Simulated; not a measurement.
**An O vacancy in rutile PbO2, 71 atoms, charge +2**

Aim: the barrier for an atom's jump, from a relaxed start and a climbing-image band; single points by other levels frame it (PBEsol and HSE06).

All numbers are computed with the unnamed code (PAW, plane waves).

## Step 1: The starting cell

71 atoms (24 Pb, 47 O); a = 9.994 Å, b = 9.994 Å, c = 10.229 Å, α = 90.00°, β = 90.00°, γ = 90.00°. All atoms were shaken off their sites by about 0.02 Å along each axis. Defect site 1: (0.596, 0.404, 0.500).

The runs, in order: (2) PBEsol relaxation at the single k point (¼, ¼, ¼), on 1 × NVIDIA GB200 with 8 threads of Arm Neoverse-V2; (3) HSE06 single point at the single k point (¼, ¼, ¼), on 1 × NVIDIA GB200 with 8 threads of Arm Neoverse-V2; (4) PBEsol band at the single k point (¼, ¼, ¼), on 1 × NVIDIA GB200 with 8 threads of Arm Neoverse-V2; (5) HSE06 single point at the single k point (¼, ¼, ¼), on 1 × NVIDIA GB200 with 8 threads of Arm Neoverse-V2.

## Step 2: Relaxation of the positions (PBEsol)

Contents of in.yaml:

```yaml
crystal:
  lattice:
    - [9.994454, 0.000000, 0.000000]
    - [0.000000, 9.994454, 0.000000]
    - [0.000000, 0.000000, 10.229409]
  atoms:
    - { symbol: Pb, position: [0.999397, 0.000210, 0.000398] }
    - { symbol: Pb, position: [0.999583, 0.997289, 0.329620] }
    - { symbol: Pb, position: [0.995996, 0.000070, 0.666394] }
    - { symbol: Pb, position: [0.999544, 0.496840, 0.001283] }
    - { symbol: Pb, position: [0.999196, 0.498919, 0.327277] }
    - { symbol: Pb, position: [0.999227, 0.501864, 0.664325] }
    - { symbol: Pb, position: [0.497891, 0.001078, 0.001406] }
    - { symbol: Pb, position: [0.499097, 0.000826, 0.334243] }
    - { symbol: Pb, position: [0.498642, 0.001959, 0.667700] }
    - { symbol: Pb, position: [0.499722, 0.499905, 0.997541] }
    - { symbol: Pb, position: [0.500616, 0.497230, 0.332532] }
    - { symbol: Pb, position: [0.501194, 0.500970, 0.666418] }
    - { symbol: Pb, position: [0.247606, 0.249792, 0.165513] }
    - { symbol: Pb, position: [0.249471, 0.250544, 0.501316] }
    - { symbol: Pb, position: [0.249436, 0.251181, 0.836048] }
    - { symbol: Pb, position: [0.249888, 0.748369, 0.165931] }
    - { symbol: Pb, position: [0.250288, 0.749424, 0.501185] }
    - { symbol: Pb, position: [0.253519, 0.752447, 0.832196] }
    - { symbol: Pb, position: [0.750271, 0.250378, 0.167880] }
    - { symbol: Pb, position: [0.749595, 0.247942, 0.504611] }
    - { symbol: Pb, position: [0.751822, 0.249520, 0.836476] }
    - { symbol: Pb, position: [0.747575, 0.747196, 0.167501] }
    - { symbol: Pb, position: [0.748140, 0.749888, 0.499354] }
    - { symbol: Pb, position: [0.748461, 0.746852, 0.835576] }
    - { symbol: O, position: [0.153985, 0.154028, 0.001113] }
    - { symbol: O, position: [0.156035, 0.156949, 0.333094] }
    - { symbol: O, position: [0.153186, 0.150681, 0.663679] }
    - { symbol: O, position: [0.159159, 0.653022, 0.002621] }
    - { symbol: O, position: [0.153454, 0.653936, 0.334237] }
    - { symbol: O, position: [0.152700, 0.651010, 0.665309] }
    - { symbol: O, position: [0.654523, 0.152337, 0.001019] }
    - { symbol: O, position: [0.657413, 0.152752, 0.332592] }
    - { symbol: O, position: [0.653554, 0.155416, 0.665517] }
    - { symbol: O, position: [0.654873, 0.654001, 0.999263] }
    - { symbol: O, position: [0.654768, 0.654114, 0.332782] }
    - { symbol: O, position: [0.657910, 0.657832, 0.666983] }
    - { symbol: O, position: [0.346375, 0.346639, 0.001543] }
    - { symbol: O, position: [0.347807, 0.345520, 0.333935] }
    - { symbol: O, position: [0.348230, 0.343272, 0.665857] }
    - { symbol: O, position: [0.345290, 0.842532, 0.998440] }
    - { symbol: O, position: [0.349099, 0.849403, 0.334725] }
    - { symbol: O, position: [0.346538, 0.848073, 0.661444] }
    - { symbol: O, position: [0.843728, 0.344836, 0.999442] }
    - { symbol: O, position: [0.844377, 0.346115, 0.335430] }
    - { symbol: O, position: [0.845124, 0.350488, 0.668228] }
    - { symbol: O, position: [0.842397, 0.844164, 0.999852] }
    - { symbol: O, position: [0.845099, 0.847039, 0.331908] }
    - { symbol: O, position: [0.847217, 0.845156, 0.667357] }
    - { symbol: O, position: [0.096320, 0.406995, 0.170246] }
    - { symbol: O, position: [0.091217, 0.406589, 0.500603] }
    - { symbol: O, position: [0.095598, 0.403053, 0.834443] }
    - { symbol: O, position: [0.095849, 0.902791, 0.170335] }
    - { symbol: O, position: [0.095412, 0.904260, 0.502068] }
    - { symbol: O, position: [0.095239, 0.898571, 0.839071] }
    - { symbol: O, position: [0.597304, 0.404899, 0.166628] }
    - { symbol: O, position: [0.592757, 0.403444, 0.831650] }
    - { symbol: O, position: [0.595045, 0.906278, 0.167738] }
    - { symbol: O, position: [0.598022, 0.902084, 0.497642] }
    - { symbol: O, position: [0.595537, 0.903752, 0.832642] }
    - { symbol: O, position: [0.405173, 0.097382, 0.165000] }
    - { symbol: O, position: [0.400435, 0.097356, 0.498521] }
    - { symbol: O, position: [0.405057, 0.097696, 0.831089] }
    - { symbol: O, position: [0.401611, 0.598111, 0.166646] }
    - { symbol: O, position: [0.404875, 0.597155, 0.502684] }
    - { symbol: O, position: [0.402407, 0.597311, 0.831739] }
    - { symbol: O, position: [0.903446, 0.094881, 0.167748] }
    - { symbol: O, position: [0.903459, 0.096952, 0.497422] }
    - { symbol: O, position: [0.904723, 0.094464, 0.833371] }
    - { symbol: O, position: [0.904827, 0.596375, 0.169617] }
    - { symbol: O, position: [0.903040, 0.592931, 0.501180] }
    - { symbol: O, position: [0.903299, 0.593265, 0.833623] }
  symmetry: { detect: false }
kpoints:
  mp_grid: { grid: [1, 1, 1], shift: [0.25, 0.25, 0.25] }
hamiltonian:
  xc: pbesol
total_charge: 2
scf:
  occupations: { method: fermi_dirac, width: 0.01 }
relax:
  f_tol: 0.03
  max_steps: 80
  escape_saddle: false
  adjacent_minimum: "off"
output:
  forces: true
  eigenvalues: true
  populations: true
  charged_corrections: { epsilon: 25 }
```

On the command line:

```sh
$ dft run in.yaml --threads 8 --pin off --max-ram 118750MiB --runs-dir r --events-out ev --progress --plain --backend cuda --devices 0, --max-vram 170GiB
```

From the report of the run (the log itself wasn't saved):

```csv
item,value
plane waves,19943
k points,1
bands,379
electrons,616
SCF iterations of the last step,9
free energy (eV),-308436.6710
E at zero smearing (eV),-308436.6710
Fermi energy (eV),7.793
largest force (eV/Å),0.027 on atom 53
monopole term (eV),0.324
```

Run time: 4.4 s. Hardware: 1 × NVIDIA GB200 with 8 threads of Arm Neoverse-V2, shared host; peak host memory 1.9 GiB.

Step by step:

```csv
accepted step,energy change (eV),largest force component (eV/Å),SCF cycles
1,0.000,1.877,10
2,-1.374,0.927,8
3,-1.646,0.219,8
4,-1.669,0.059,9
5,-1.672,0.019,9
```

Largest shifts, less the median shift:

```csv
atom,shift (Å),dx,dy,dz
Pb11,0.240,-0.139,0.150,-0.125
Pb12,0.235,-0.140,0.116,0.149
Pb20,0.207,0.153,-0.132,-0.042
O32,0.200,-0.133,0.128,0.078
O44,0.164,-0.118,0.103,0.048
O42,0.162,0.076,-0.131,0.058
O36,0.161,-0.001,-0.160,-0.020
O29,0.161,0.124,-0.102,-0.001
```

Neighbours of the vacant site, before and after:

```csv
atom,before (Å),after (Å),own shift (Å)
Pb20,2.187,2.381,0.202
Pb11,2.172,2.406,0.248
Pb12,2.178,2.408,0.237
O64,2.718,2.582,0.138
O44,3.053,2.912,0.169
O45,3.072,2.914,0.163
O33,3.059,2.925,0.155
O32,3.099,2.925,0.205
```

At the single k point (¼, ¼, ¼) the filled levels end at 7.600 eV and the empty ones begin at 7.986 eV, a spacing of 0.39 eV.

## Step 3: HSE06 single point

Contents of in.yaml:

```yaml
crystal:
  lattice:
    - [9.994454, 0.000000, 0.000000]
    - [0.000000, 9.994454, 0.000000]
    - [0.000000, 0.000000, 10.229409]
  atoms:
    - { symbol: Pb, position: [0.992840, 0.006903, 0.000136] }
    - { symbol: Pb, position: [0.004465, 0.994882, 0.332139] }
    - { symbol: Pb, position: [0.004662, 0.994960, 0.668179] }
    - { symbol: Pb, position: [0.001014, 0.497736, 0.000236] }
    - { symbol: Pb, position: [0.000237, 0.500637, 0.334309] }
    - { symbol: Pb, position: [0.000054, 0.500449, 0.666390] }
    - { symbol: Pb, position: [0.501889, 0.998444, 0.000060] }
    - { symbol: Pb, position: [0.499178, 0.999486, 0.333803] }
    - { symbol: Pb, position: [0.498991, 0.999619, 0.666167] }
    - { symbol: Pb, position: [0.503063, 0.496640, 0.000193] }
    - { symbol: Pb, position: [0.486406, 0.512875, 0.319816] }
    - { symbol: Pb, position: [0.486854, 0.513162, 0.680534] }
    - { symbol: Pb, position: [0.250431, 0.248410, 0.166553] }
    - { symbol: Pb, position: [0.249625, 0.249486, 0.500078] }
    - { symbol: Pb, position: [0.250751, 0.248420, 0.833641] }
    - { symbol: Pb, position: [0.245992, 0.753696, 0.164870] }
    - { symbol: Pb, position: [0.250983, 0.748623, 0.500216] }
    - { symbol: Pb, position: [0.245914, 0.753473, 0.835345] }
    - { symbol: Pb, position: [0.747954, 0.251849, 0.168673] }
    - { symbol: Pb, position: [0.764631, 0.235328, 0.500057] }
    - { symbol: Pb, position: [0.747808, 0.251617, 0.831705] }
    - { symbol: Pb, position: [0.751296, 0.748918, 0.166638] }
    - { symbol: Pb, position: [0.749704, 0.749717, 0.500210] }
    - { symbol: Pb, position: [0.751370, 0.749306, 0.833717] }
    - { symbol: O, position: [0.152576, 0.152872, 0.000047] }
    - { symbol: O, position: [0.155117, 0.154047, 0.333121] }
    - { symbol: O, position: [0.154784, 0.154683, 0.667179] }
    - { symbol: O, position: [0.150663, 0.654915, 0.000180] }
    - { symbol: O, position: [0.165540, 0.644317, 0.333658] }
    - { symbol: O, position: [0.164703, 0.644978, 0.666825] }
    - { symbol: O, position: [0.652156, 0.156865, 0.000350] }
    - { symbol: O, position: [0.643780, 0.166155, 0.339781] }
    - { symbol: O, position: [0.643815, 0.166392, 0.660511] }
    - { symbol: O, position: [0.654585, 0.653812, 0.000087] }
    - { symbol: O, position: [0.657355, 0.642127, 0.335957] }
    - { symbol: O, position: [0.657550, 0.642485, 0.664559] }
    - { symbol: O, position: [0.343802, 0.347279, 0.000180] }
    - { symbol: O, position: [0.355981, 0.343260, 0.336004] }
    - { symbol: O, position: [0.356423, 0.343253, 0.664110] }
    - { symbol: O, position: [0.342881, 0.850700, 0.000018] }
    - { symbol: O, position: [0.353107, 0.836212, 0.333481] }
    - { symbol: O, position: [0.353838, 0.835613, 0.666677] }
    - { symbol: O, position: [0.841063, 0.349273, 0.000085] }
    - { symbol: O, position: [0.832269, 0.357080, 0.339646] }
    - { symbol: O, position: [0.832289, 0.356874, 0.660609] }
    - { symbol: O, position: [0.845421, 0.848527, 0.000257] }
    - { symbol: O, position: [0.843227, 0.846476, 0.333335] }
    - { symbol: O, position: [0.844004, 0.846131, 0.666902] }
    - { symbol: O, position: [0.092384, 0.398852, 0.168829] }
    - { symbol: O, position: [0.090911, 0.397939, 0.500259] }
    - { symbol: O, position: [0.093599, 0.399886, 0.831611] }
    - { symbol: O, position: [0.092746, 0.904519, 0.164329] }
    - { symbol: O, position: [0.097960, 0.899859, 0.500081] }
    - { symbol: O, position: [0.093623, 0.905351, 0.836003] }
    - { symbol: O, position: [0.593364, 0.405647, 0.169302] }
    - { symbol: O, position: [0.592209, 0.404464, 0.831076] }
    - { symbol: O, position: [0.598275, 0.904392, 0.168523] }
    - { symbol: O, position: [0.600181, 0.907427, 0.500131] }
    - { symbol: O, position: [0.599354, 0.905683, 0.831492] }
    - { symbol: O, position: [0.404481, 0.094997, 0.167178] }
    - { symbol: O, position: [0.395166, 0.087213, 0.499930] }
    - { symbol: O, position: [0.404507, 0.094766, 0.832990] }
    - { symbol: O, position: [0.399863, 0.601195, 0.156032] }
    - { symbol: O, position: [0.414150, 0.587219, 0.500210] }
    - { symbol: O, position: [0.400466, 0.601680, 0.844269] }
    - { symbol: O, position: [0.901896, 0.098875, 0.172197] }
    - { symbol: O, position: [0.912994, 0.089315, 0.500190] }
    - { symbol: O, position: [0.902005, 0.098981, 0.828078] }
    - { symbol: O, position: [0.906862, 0.597006, 0.167572] }
    - { symbol: O, position: [0.913149, 0.605425, 0.500311] }
    - { symbol: O, position: [0.906484, 0.596952, 0.832982] }
  symmetry: { detect: false }
kpoints:
  mp_grid: { grid: [1, 1, 1], shift: [0.25, 0.25, 0.25] }
hamiltonian:
  xc: hse06
total_charge: 2
scf:
  occupations: { method: fermi_dirac, width: 0.01 }
output:
  forces: true
  eigenvalues: true
  populations: true
  charged_corrections: { epsilon: 25 }
  eigenstates: { kpoints: [[0.25, 0.25, 0.25]], e_range: [-6.0, 6.0], localisation: true }
```

On the command line:

```sh
$ dft run in.yaml --threads 8 --pin off --max-ram 118750MiB --runs-dir r --events-out ev --progress --plain --backend cuda --devices 0, --max-vram 170GiB
```

Output:

```text
Pseudopotentials: kind: paw
Functional definition: HSE06
  parameter a = 0.25
  parameter omega = 0.11/bohr
  exchange = pbe_x - a*pbe_x_sr(omega) + a*exact_x_sr(omega)
  correlation = pbe_c
Crystal: 71 atoms, lattice volume = 1021.807 Å³
Basis set: ecut = 420 eV, 19943 PW (Γ), exchange–correlation on 144×144×144 points (8 copies of the dense FFT grid, shifted against one another)
Bands: 379, of which v1, the nominal top of the filled ones, is band 308 counted from 1 (307 counted from 0)
Symmetry: 1 space group operations
k-points: 1
Non-local potential: Pb, projectors of the file, l = 0: 2, l = 1: 2, l = 2: 2, l = 3: 2
Non-local potential: O, projectors of the file, l = 0: 2, l = 1: 2, l = 2: 1
PAW form: soft (Blöchl's): semilocal exchange-correlation on the pseudo side does not see the compensation charge
PAW frozen core: Pb, regenerated for the run's functional, and the local potential with it (the file was generated under x = pbe(κ = 0.804, μ = 0.2195149727645171), c = pbe(β = 0.06672455060314922))
PAW frozen core: O, regenerated for the run's functional, and the local potential with it (the file was generated under x = pbe(κ = 0.804, μ = 0.2195149727645171), c = pbe(β = 0.06672455060314922))
PAW one-centre angular grid: Pb, 590 points (default); XC on 64 Gauss nodes
PAW one-centre angular grid: O, 110 points (default); XC on 96 Gauss nodes
Initial density: superposition of atomic densities (neutral atoms scaled as one to the charged cell's electrons: chi_scale 0, normalization atom), corrected by the library's trained network
Initial wavefunctions: pseudopotential atomic-orbital guess
Functional: x = pbe(κ = 0.804, μ = 0.2195149727645171), c = pbe(β = 0.06672455060314922), warm-up for x = pbe(κ = 0.804, μ = 0.2195149727645171) + 0.25 (exact − pbe) at short range (hse, ω = 0.20786987370883472 Å⁻¹), c = pbe(β = 0.06672455060314922); HSE06 as pw.x's `hse` composes it (authors' and Libxc's form: `xc: wpbeh`)
SCF iter   1: F=—  HF=-312380.211062 eV  |F-HF|=—  |Δ(HF+E_count)|=         —  Δρ=7.60e-3  dr2=4.51e-1  ethr=1.77e-3  ⟨swp⟩=8.0  Hψ=1789  notcnv=0
preconditioner: auto → none  [insulator: Δε(μ)=0.436 eV  Ē_g=16.213 eV  σ=0.010 eV  W_gap=1.00  n_scr=252 (ndim 8)  ℏωp=28.8 eV  f_vac=0.062  D(μ)=0.00/eV (n_scr^D=0)]
SCF iter   2: F=—  HF=-312380.123576 eV  |F-HF|=—  |Δ(HF+E_count)|=   8.75e-2  Δρ=4.40e-3  dr2=3.08e-1  ethr=7.32e-5  ⟨swp⟩=20.0  Hψ=1282  notcnv=1  defer=2
SCF iter   3: F=—  HF=-312380.123855 eV  |F-HF|=—  |Δ(HF+E_count)|=   2.79e-4  Δρ=4.25e-3  dr2=3.27e-1  ethr=5.00e-5  ⟨swp⟩=20.0  Hψ=1077  notcnv=1
[... 7 lines left out ...]
SCF 1 stopped early in 8 iterations: F = -312380.074399 eV  dr2 = 1.19e-5
Initial density: handed on by an earlier stage of this run
Initial wavefunctions: those handed on with the density
Functional: x = pbe(κ = 0.804, μ = 0.2195149727645171) + 0.25 (exact − pbe) at short range (hse, ω = 0.20786987370883472 Å⁻¹), c = pbe(β = 0.06672455060314922); HSE06 as pw.x's `hse` composes it (authors' and Libxc's form: `xc: wpbeh`)
[... 1 line left out ...]
Frozen-core exchange: fock
[... 9 lines left out ...]
SCF 2 stopped early in 8 iterations: F = -312450.016682 eV  dr2 = 9.63e-5
  Residual-converged pass: ⟨swp⟩=4.0  Hψ=1131  notcnv=0  max |occ|·‖R‖ = 5.8e-6 eV (tolerance 6.7e-6 eV)  dr2=9.60e-5  dr2_onsite=6.34e-6  max |Δocc| = 0.0e0
hybrid outer 1: dexx = +4.417e-1 eV, tail = 5.73e-4 eV
[... 5 lines left out ...]
SCF iter   5: F=—  HF=-312450.011679 eV  |F-HF|=—  |Δ(HF+E_count)|=   2.99e-7  Δρ=3.69e-6  dr2=7.47e-8  ethr=2.35e-10  ⟨swp⟩=3.0  Hψ=759  notcnv=0
SCF iter   6: F=—  HF=-312450.011679 eV  |F-HF|=—  |Δ(HF+E_count)|=   2.46e-7  Δρ=3.29e-6  dr2=9.63e-8  ethr=5.88e-12  ⟨swp⟩=7.0  Hψ=1264  notcnv=0  defer=8
SCF iter   7: F=-312450.011679 eV  HF=-312450.011679 eV  |F-HF|=4.74e-8  |Δ(HF+E_count)|=   8.67e-9  Δρ=2.02e-6  dr2=5.12e-8  ethr=5.88e-12  ⟨swp⟩=7.0  Hψ=1009  notcnv=0  defer=2
SCF 3 converged in 7 iterations: F = -312450.011679 eV  dr2 = 5.12e-8
[... 60 lines left out ...]
  atom  30  O     -0.00255569     0.14038904    -0.01872540
  atom  31  O      0.05187148     0.01543126     0.00624036
  atom  32  O      0.21177251    -0.00051022     0.07234538
  atom  33  O      0.19426859    -0.01642702    -0.06127710
  atom  34  O      0.07531623     0.03345093     0.01003805
  atom  35  O     -0.12069666     0.05211646     0.04768740
  atom  36  O     -0.12803253     0.04051703    -0.02056994
  atom  37  O     -0.02004204    -0.09441572    -0.00777437
  atom  38  O     -0.03582946     0.12030642     0.01807892
  atom  39  O     -0.04539906     0.11551297    -0.04660271
  atom  40  O     -0.02319066    -0.05836440    -0.01213859
  atom  41  O     -0.12629538     0.00860909     0.01311718
  atom  42  O     -0.14263692     0.00855898    -0.03814356
  atom  43  O     -0.00258721    -0.06286380    -0.01541189
  atom  44  O      0.00643830    -0.21418754     0.06664869
  atom  45  O      0.01681962    -0.20093860    -0.07911823
  atom  46  O     -0.01326721     0.01493261    -0.01507653
  atom  47  O     -0.02280187    -0.08214608    -0.01765069
  atom  48  O     -0.03759169    -0.07982575     0.00035367
  atom  49  O      0.02016701     0.05611922     0.01902851
  atom  50  O      0.02949642     0.05822276    -0.00220385
  atom  51  O     -0.00468044     0.04650690    -0.01297487
  atom  52  O      0.00325966     0.01581623     0.12530574
  atom  53  O     -0.02185645     0.03632911     0.00622463
  atom  54  O     -0.00733152     0.00199174    -0.12916059
  atom  55  O     -0.10572850     0.09988525    -0.04404592
  atom  56  O     -0.08232388     0.11768432     0.04512839
  atom  57  O     -0.04430397     0.02000995     0.01825318
  atom  58  O     -0.03959112    -0.03201997    -0.00193033
  atom  59  O     -0.05368870    -0.00229016    -0.01414165
  atom  60  O      0.03524707    -0.03401112     0.02715768
  atom  61  O      0.13607918     0.03897000     0.00959819
  atom  62  O      0.02854499    -0.02770654    -0.03351844
  atom  63  O      0.12190363    -0.12516889     0.15432151
  atom  64  O      0.17666622    -0.19262045     0.00037695
  atom  65  O      0.11125864    -0.12924452    -0.15433628
  atom  66  O     -0.03896848     0.03478403    -0.03389844
  atom  67  O     -0.09205924     0.06445062    -0.00408498
  atom  68  O     -0.04027474     0.02941749     0.03917132
  atom  69  O      0.00376266    -0.03595496     0.02808857
  atom  70  O     -0.02312838    -0.15067491    -0.00343580
  atom  71  O      0.01195747    -0.04260915    -0.02597933
  max |Σ_I F_I| component: 2.27e-4 eV/Å
--- Charged-cell corrections in eV (Makov–Payne, q = +2.000 e, ε = 25.000) ---
  F (periodic)     = -312450.011680  (uncorrected; the corrections below are reported, never added to it)
  E_corr1          = +0.324447  (monopole, q²α_M/2εL)
  F Makov-Payne    = -312449.687232  (F + E_corr1; no measured alignment; for a localised charge, not one spread in a band: unchecked)
--- Band table (eV) ---
[... 1 line left out ...]
--- Löwdin populations: 71 sites ---
  site symbol       q [e]
     0     Pb     12.2721
     1     Pb     12.2690
     2     Pb     12.2690
     3     Pb     12.2777
     4     Pb     12.2825
     5     Pb     12.2821
     6     Pb     12.2775
     7     Pb     12.2813
     8     Pb     12.2817
     9     Pb     12.2628
    10     Pb     12.3035
    11     Pb     12.3036
    12     Pb     12.2827
    13     Pb     12.2845
    14     Pb     12.2826
    15     Pb     12.2719
    16     Pb     12.2891
    17     Pb     12.2720
    18     Pb     12.2837
    19     Pb     12.3177
    20     Pb     12.2837
    21     Pb     12.2827
    22     Pb     12.2849
    23     Pb     12.2827
    24      O      6.7598
    25      O      6.7587
    26      O      6.7588
    27      O      6.7579
    28      O      6.7608
    29      O      6.7609
    30      O      6.7560
    31      O      6.7491
    32      O      6.7482
    33      O      6.7582
    34      O      6.7540
    35      O      6.7549
    36      O      6.7579
    37      O      6.7553
    38      O      6.7543
    39      O      6.7583
    40      O      6.7608
    41      O      6.7608
    42      O      6.7559
    43      O      6.7477
    44      O      6.7487
    45      O      6.7598
    46      O      6.7590
    47      O      6.7589
    48      O      6.7553
    49      O      6.7607
    50      O      6.7555
    51      O      6.7557
    52      O      6.7639
    53      O      6.7557
    54      O      6.7452
    55      O      6.7450
    56      O      6.7555
    57      O      6.7608
    58      O      6.7554
    59      O      6.7555
    60      O      6.7548
    61      O      6.7555
    62      O      6.7603
    63      O      6.7317
    64      O      6.7604
    65      O      6.7589
    66      O      6.7683
    67      O      6.7590
    68      O      6.7555
    69      O      6.7545
    70      O      6.7555
  spilling = 0.005983 (of n_electrons = 616.000000)
```

Wall time 19 s (1 × NVIDIA GB200 with 8 threads of Arm Neoverse-V2, shared host); peak host memory 3.6 GiB.

The program warns that the k points sampled are too few to trust the gap.

At the single k point (¼, ¼, ¼) the filled levels end at 6.622 eV and the empty ones begin at 8.013 eV, a spacing of 1.39 eV.

Frontier states and how far they spread:

```csv
level (eV),spin,filling,atoms sharing it,main element,its share,largest atom
-0.34,both,2.00,39.5,O,0.95,–
-0.32,both,2.00,29.8,O,0.95,–
-0.30,both,2.00,32.7,O,0.95,–
-0.23,both,2.00,35.1,O,0.92,–
-0.19,both,2.00,41.5,O,0.97,–
-0.18,both,2.00,33.7,O,0.93,–
0.00,both,2.00,28.6,O,0.92,–
1.39,both,0.00,68.1,O,0.65,–
```


(Continued in part 2 of 2.)
